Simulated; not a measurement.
# HfH24C8N4 in a box: relaxing the atoms and single point, part 2 of 2

The task, for HfH24C8N4 in a box: 2 runs in a chain (relaxing the atoms and single point).

DFT r2SCAN, scalar-relativistic, plane waves, PAW. Earlier steps stand in the parts before.

## (4) Summary of results

The summary covers parts 1 to 2.

| step | energy above the lowest (eV) | gap on the mesh (eV) | time |
| --- | --- | --- | --- |
| 2 | 0.000 | 4.42 | 12 min |
| 3 | 0.000 | 4.42 | 77 min |

**Reading.** These runs have no spin-orbit coupling; with Hf it would split and shift bands.

The gaps are Kohn-Sham values of a semilocal functional, not quasiparticle or optical gaps. Such gaps usually fall short of the measured ones.

Run times: of two timed runs behind this (inputs of 37 atoms), the shorter took 12 min of wall time and the longer 77 min, on 16 threads of Arm Neoverse N1. The hosts were shared, and the program was a development build.
